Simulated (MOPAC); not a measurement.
# CdS at PM7: moving one setting at a time, part 2 of 2

Aim: start from a run with usual settings and see what each changed setting does to the results.

MOPAC 23.2.5.

## 7. Change: SCFCRT = 1e-2

File run.mop:

```
PM7 1SCF SCFCRT=1.D-2 GRADIENTS AUX(PRECISION=6) THREADS=1
crystal as a cluster of 3x3x2 conventional cells

Cd 0.000000 1 2.404434 1 13.525505 1
Cd 2.082301 1 1.202217 1 3.376489 1
S 0.000000 1 2.404434 1 2.543770 1
S 2.082301 1 1.202217 1 5.926776 1
Cd 0.000000 1 2.404434 1 6.759494 1
Cd 2.082301 1 1.202217 1 10.142499 1
S 0.000000 1 2.404434 1 9.309781 1
S 2.082301 1 1.202217 1 12.692786 1
Cd -2.082301 1 6.011084 1 13.525505 1
Cd 0.000000 1 4.808867 1 3.376489 1
S -2.082301 1 6.011084 1 2.543770 1
S 0.000000 1 4.808867 1 5.926776 1
Cd -2.082301 1 6.011084 1 6.759494 1
Cd 0.000000 1 4.808867 1 10.142499 1
S -2.082301 1 6.011084 1 9.309781 1
S 0.000000 1 4.808867 1 12.692786 1
Cd -4.164601 1 9.617735 1 13.525505 1
Cd -2.082301 1 8.415518 1 3.376489 1
S -4.164601 1 9.617735 1 2.543770 1
S -2.082301 1 8.415518 1 5.926776 1
Cd -4.164601 1 9.617735 1 6.759494 1
Cd -2.082301 1 8.415518 1 10.142499 1
S -4.164601 1 9.617735 1 9.309781 1
S -2.082301 1 8.415518 1 12.692786 1
Cd 4.164601 1 2.404434 1 13.525505 1
Cd 6.246902 1 1.202217 1 3.376489 1
S 4.164601 1 2.404434 1 2.543770 1
S 6.246902 1 1.202217 1 5.926776 1
Cd 4.164601 1 2.404434 1 6.759494 1
Cd 6.246902 1 1.202217 1 10.142499 1
S 4.164601 1 2.404434 1 9.309781 1
S 6.246902 1 1.202217 1 12.692786 1
Cd 2.082301 1 6.011084 1 13.525505 1
Cd 4.164601 1 4.808867 1 3.376489 1
S 2.082301 1 6.011084 1 2.543770 1
S 4.164601 1 4.808867 1 5.926776 1
Cd 2.082301 1 6.011084 1 6.759494 1
Cd 4.164601 1 4.808867 1 10.142499 1
S 2.082301 1 6.011084 1 9.309781 1
S 4.164601 1 4.808867 1 12.692786 1
Cd 0.000000 1 9.617735 1 13.525505 1
Cd 2.082301 1 8.415518 1 3.376489 1
S 0.000000 1 9.617735 1 2.543770 1
S 2.082301 1 8.415518 1 5.926776 1
Cd 0.000000 1 9.617735 1 6.759494 1
Cd 2.082301 1 8.415518 1 10.142499 1
S 0.000000 1 9.617735 1 9.309781 1
S 2.082301 1 8.415518 1 12.692786 1
Cd 8.329203 1 2.404434 1 13.525505 1
Cd 10.411503 1 1.202217 1 3.376489 1
S 8.329203 1 2.404434 1 2.543770 1
S 10.411503 1 1.202217 1 5.926776 1
Cd 8.329203 1 2.404434 1 6.759494 1
Cd 10.411503 1 1.202217 1 10.142499 1
S 8.329203 1 2.404434 1 9.309781 1
S 10.411503 1 1.202217 1 12.692786 1
Cd 6.246902 1 6.011084 1 13.525505 1
Cd 8.329203 1 4.808867 1 3.376489 1
S 6.246902 1 6.011084 1 2.543770 1
S 8.329203 1 4.808867 1 5.926776 1
Cd 6.246902 1 6.011084 1 6.759494 1
Cd 8.329203 1 4.808867 1 10.142499 1
S 6.246902 1 6.011084 1 9.309781 1
S 8.329203 1 4.808867 1 12.692786 1
Cd 4.164601 1 9.617735 1 13.525505 1
Cd 6.246902 1 8.415518 1 3.376489 1
S 4.164601 1 9.617735 1 2.543770 1
S 6.246902 1 8.415518 1 5.926776 1
Cd 4.164601 1 9.617735 1 6.759494 1
Cd 6.246902 1 8.415518 1 10.142499 1
S 4.164601 1 9.617735 1 9.309781 1
S 6.246902 1 8.415518 1 12.692786 1
Tv 12.493804 1 -0.000000 1 0.000000 1
Tv -6.246902 1 10.819951 1 0.000000 1
Tv 0.000000 1 0.000000 1 13.532021 1
```

Command:

```sh
> mopac run.mop
```

What it wrote, cut to the lines that bear on the results:

```text
[...]
           Empirical Formula: Cd36 S36  =    72 atoms
[...]
     SCF FIELD WAS ACHIEVED
[...]
                                                       MOPAC v23.2.5 Linux
          FINAL HEAT OF FORMATION =      -1400.93342 KCAL/MOL =   -5861.50541 KJ/MOL
          H.o.F. per unit cell    =        -38.91482 KCAL, for 36 unit cells, unit cell = Cd1 S1
          GRADIENT NORM           =         82.30387          =       9.69960 PER ATOM
          IONIZATION POTENTIAL    =          9.169385 EV
          HOMO LUMO ENERGIES (EV) =         -9.169 -2.559
          NO. OF FILLED LEVELS    =        144
          MOLECULAR WEIGHT        =       5200.9200         POINT GROUP:  Cs
          VOLUME OF UNIT CELL     =       1829.290 CUBIC ANGSTROMS
          DENSITY                 =          4.721 GRAMS/CC
                              A   =         12.494 ANGSTROMS
                              B   =         12.494 ANGSTROMS
                              C   =         13.532 ANGSTROMS
[...]
              NET ATOMIC CHARGES AND DIPOLE CONTRIBUTIONS
  ATOM NO.   TYPE          CHARGE      No. of ELECS.   s-Pop       p-Pop       d-Pop
    1         Cd           0.418176        1.5818     0.60942     0.97241
    2         Cd           0.418167        1.5818     0.60943     0.97241
    3          S          -0.418180        6.4182     1.77111     4.61307     0.03400
    4          S          -0.418162        6.4182     1.77111     4.61306     0.03400
    5         Cd           0.418177        1.5818     0.60942     0.97241
    6         Cd           0.418167        1.5818     0.60943     0.97241
    7          S          -0.418181        6.4182     1.77111     4.61307     0.03400
    8          S          -0.418162        6.4182     1.77111     4.61306     0.03400
    9         Cd           0.418181        1.5818     0.60941     0.97240
   10         Cd           0.418184        1.5818     0.60941     0.97240
   11          S          -0.418186        6.4182     1.77111     4.61308     0.03400
   12          S          -0.418186        6.4182     1.77111     4.61308     0.03400
[...]
 * JOB ENDED NORMALLY *
[...]
```

Wall time 6.4 s (1 thread of Intel Xeon 6975P-C (Granite Rapids), shared host); peak memory 0.064 GiB.

Against the reference run the gap moves by 0.00 eV and the energy by +0.2 meV/atom.

## 8. Change: cluster = 1x1x1

File run.mop:

```
PM7 1SCF GRADIENTS AUX(PRECISION=6) THREADS=1
crystal as a cluster of 1x1x1 conventional cells

Cd 0.000000 1 2.404434 1 6.759494 1
Cd 2.082301 1 1.202217 1 3.376489 1
S 0.000000 1 2.404434 1 2.543770 1
S 2.082301 1 1.202217 1 5.926776 1
Tv 4.164601 1 -0.000000 1 0.000000 1
Tv -2.082301 1 3.606650 1 0.000000 1
Tv 0.000000 1 0.000000 1 6.766011 1
```

Command:

```sh
> mopac run.mop
```

What it wrote:

```text
[... start of the log left out ...]
     2        Cd          2.0823      1.2022      3.3765
     3         S          0.0000      2.4044      2.5438
     4         S          2.0823      1.2022      5.9268

 General Reference for PM7:
 "Optimization of Parameters for Semiempirical Methods VI: More Modifications to the
 NDDO Approximations and Re-optimization of Parameters", J. J. P. Stewart, J. Mol. Mod., 1:32, 19 (2013)

           Empirical Formula: Cd2 S2  =     4 atoms

          Translation vector length 1:    4.165 Angstroms
          Translation vector length 2:    4.165 Angstroms
          Translation vector length 3:    6.766 Angstroms

          Distance between faces 2 and 3 is unreasonably small: 3.607 Angstroms, min: 4.000
          Distance between faces 1 and 3 is unreasonably small: 3.607 Angstroms, min: 4.000

          One or more translation vectors are unreasonably small
          To over-ride this safety check, add keyword 'GEO-OK'

 ******************************************************************************
 *                                                                            *
 *     Error and normal termination messages reported in this calculation     *
 *                                                                            *
 * One or more translation vectors are unreasonably small                     *
 * JOB ENDED NORMALLY                                                         *
 *                                                                            *
 ******************************************************************************

 TOTAL JOB TIME:             0.00 SECONDS

 == MOPAC DONE ==
```

Wall time 0.04 s (1 thread of Intel Xeon 6975P-C (Granite Rapids), shared host); peak memory 0.012 GiB.

The program refused the job.

## 9. What moved

What follows sums up all 2 parts.

| change | ends | gap (eV) | energy (meV/atom) | pressure (GPa) | time |
| --- | --- | --- | --- | --- | --- |
| none | converged | 6.61 | 0 | – | 11 s |
| method = PM3 | converged | -3.83 | – | – | 4.1 s |
| method = MNDO | refused | – | – | – | 0.04 s |
| method = AM1 | refused | – | – | – | 0.04 s |
| method = RM1 | refused | – | – | – | 0.05 s |
| SCFCRT = 1e-2 | converged | 0.00 | +0.2 | – | 6.4 s |
| cluster = 1x1x1 | refused | – | – | – | 0.04 s |

The first row holds values, the others changes from it. Keys are the program's: temperature in eV (tblite) or K (CP2K), cutoffs in Ry, CUTOFP in Å. 4 of the 6 changes gave no result. The changed runs test settings; they are no properties of the crystal.
